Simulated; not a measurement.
# UB2PLYP/6-31G(d) (spherical functions) run of CH3Cl2Si (SMILES [CH2][SiH](Cl)Cl)

What is the vertical doublet–quartet gap of CH3Cl2Si at UB2PLYP/6-31G* (spherical functions)? 

The calculation is run with an electronic-structure code.

58 further runs of the same task are left out: 2 that didn't finish, 56 set aside as unsound or not needed. Runs told in other sessions of the task aren't counted.

## (1) The structure to begin with

The species is CH3Cl2Si (7 atoms), meant as a doublet with charge 0. SMILES: `[CH2][SiH](Cl)Cl`. The coordinates come from a PBE0-D4/def2-TZVP relaxation. This is one conformer, not always the lowest.

Bond lengths: C1–Si2 1.823 Å, Si2–Cl3 2.049 Å, Si2–Cl4 2.049 Å, C1–H5 1.085 Å, C1–H6 1.085 Å, Si2–H7 1.475 Å. Angles: C1–Si2–Cl3 110.0°, C1–Si2–Cl4 110.0°, Cl3–Si2–Cl4 107.9°, C1–Si2–H7 112.5°, Cl3–Si2–H7 108.1°, Cl4–Si2–H7 108.2°, Si2–C1–H5 122.1°, Si2–C1–H6 122.1°, H5–C1–H6 115.8°.

## (2) A single-point energy at UB2PLYP/6-31G(d) (spherical functions)

run.yaml reads:

```yaml
basis:
  gaussian: {orbitals: 6-31G_st_-spherical.json}
crystal:
  periodic: [false, false, false]
  atoms:
    - {symbol: C, position_ang: [-0.692700, 0.892600, 0.197500]}
    - {symbol: Si, position_ang: [0.466300, -0.499500, -0.003900]}
    - {symbol: Cl, position_ang: [1.593800, -0.235400, -1.694300]}
    - {symbol: Cl, position_ang: [-0.574000, -2.252500, -0.209200]}
    - {symbol: H, position_ang: [-1.447700, 1.127200, -0.545500]}
    - {symbol: H, position_ang: [-0.668800, 1.540600, 1.067500]}
    - {symbol: H, position_ang: [1.384500, -0.641000, 1.142000]}
hamiltonian: {xc: {name: B2PLYP}}
accuracy: high
correlation: {frozen_orbitals: {C: 1, Cl: 5, H: 0, Si: 5}}
output: {orbitals: {seedname: orbitals}}
magnetization: {spin_polarized: true, initial_magnetization: 1}
```

The basis set 6-31G* is read from a file made from the Basis Set Exchange's data (not shown).

Started as:

```bash
$ dft run run.yaml --threads 1 --pin off --max-ram 3480MiB --events-out events.jsonl --progress --plain --runs-dir runs
```

Output:

```text
Warning: RAYON_NUM_THREADS=1 ignored (pool sized by the plan → 1); use --threads N
Functional definition: B2PLYP
  name "B2PLYP"
  parameter a = 0.53
  parameter c = 0.27
  exchange = (1 - a)*b88_x + a*exact_x
  correlation = (1 - c)*lyp_c + c*(mp2_os + mp2_ss)
1599 factors; integrals over basis functions are off by at most 3.7e-9 eV
mean field evaluation 1: about -33990.0246 eV, gradient 1.6e1 eV
mean field evaluation 2: about -33990.0746 eV, gradient 1.6e1 eV
mean field evaluation 4: about -33991.4386 eV, gradient 1.1e0 eV
mean field evaluation 8: about -33991.4525 eV, gradient 3.7e-2 eV
mean field evaluation 16: about -33991.4525 eV, gradient 2.4e-5 eV
mean field -33991.45254569 eV, -1249.1628408200 hartree, gradient 6.8e-8 eV, S^2 0.755143; 0 other end points of the search recorded, 0 dependent functions left out
16 core orbitals not correlated: weight in the atoms' cores, before any rotation towards them, 1.000 or more for the frozen orbitals, at most 0.000 for the correlated occupied ones
reference -33991.45256999 eV, -1249.1628417132 hartree; 13, 12 occupied and 45, 46 virtual orbitals, 1599 factors
second order -14.40226555 eV of doubles, -0.00000000 eV of singles
Total energy: -33995.34118169 eV, -1249.3057455573 hartree
```

Wall time 12 s (1 thread of Arm Neoverse V2, shared host); peak memory 0.36 GiB.

## (3) The quartet, same level

input.yaml reads:

```yaml
crystal:
  periodic: [false, false, false]
  atoms:
    - {symbol: C, position_ang: [-0.692700, 0.892600, 0.197500]}
    - {symbol: Si, position_ang: [0.466300, -0.499500, -0.003900]}
    - {symbol: Cl, position_ang: [1.593800, -0.235400, -1.694300]}
    - {symbol: Cl, position_ang: [-0.574000, -2.252500, -0.209200]}
    - {symbol: H, position_ang: [-1.447700, 1.127200, -0.545500]}
    - {symbol: H, position_ang: [-0.668800, 1.540600, 1.067500]}
    - {symbol: H, position_ang: [1.384500, -0.641000, 1.142000]}
basis:
  gaussian: {orbitals: 6-31G_st_-spherical.json}
magnetization: {spin_polarized: true, initial_magnetization: 3}
hamiltonian: {xc: {name: B2PLYP}}
correlation: {frozen_orbitals: {C: 1, Cl: 5, H: 0, Si: 5}}
accuracy: high
output: {orbitals: {seedname: orbitals}}
```

The basis set 6-31G* is read from a file made from the Basis Set Exchange's data (not shown).

Started as:

```bash
$ dft run input.yaml --threads 1 --pin off --max-ram 3480MiB --events-out events.jsonl --progress --plain --runs-dir runs
```

Output (excerpt; [...] marks lines left out):

```text
Warning: RAYON_NUM_THREADS=1 ignored (pool sized by the plan → 1); use --threads N
[... 2 set-up lines as earlier in the session ...]
[...]
1599 factors; integrals over basis functions are off by at most 3.7e-9 eV
[...]
mean field -33983.27229124 eV, -1248.8622220138 hartree, gradient 3.5e-8 eV, S^2 3.762617; 6 other end points of the search recorded, 0 dependent functions left out
16 core orbitals not correlated: weight in the atoms' cores, before any rotation towards them, 1.000 or more for the frozen orbitals, at most 0.000 for the correlated occupied ones
reference -33983.27231596 eV, -1248.8622229221 hartree; 14, 11 occupied and 44, 47 virtual orbitals, 1599 factors
second order -14.97374635 eV of doubles, -0.00000000 eV of singles
Total energy: -33987.31522747 eV, -1249.0107971799 hartree
```

It took 38 s on 1 thread of Arm Neoverse V2, shared host; peak memory 0.4 GiB.

## (4) Results

At UB2PLYP/6-31G* (spherical functions), 16 core orbitals frozen:

```
                                                         quantity           value
                                            doublet: total energy  -1249.30575 Eh
doublet: HOMO energy (SCF part's orbitals) (highest over α and β)        -8.87 eV
 doublet: LUMO energy (SCF part's orbitals) (lowest over α and β)        -1.25 eV
                                                    doublet: ⟨S²⟩           0.755
                                            quartet: total energy  -1249.01080 Eh
quartet: HOMO energy (SCF part's orbitals) (highest over α and β)        -2.24 eV
                                                    quartet: ⟨S²⟩           3.763
                 vertical energy of the quartet above the doublet        8.026 eV
```

What this shows: At this shape the quartet lies 8.03 eV (774 kJ/mol) above the doublet.
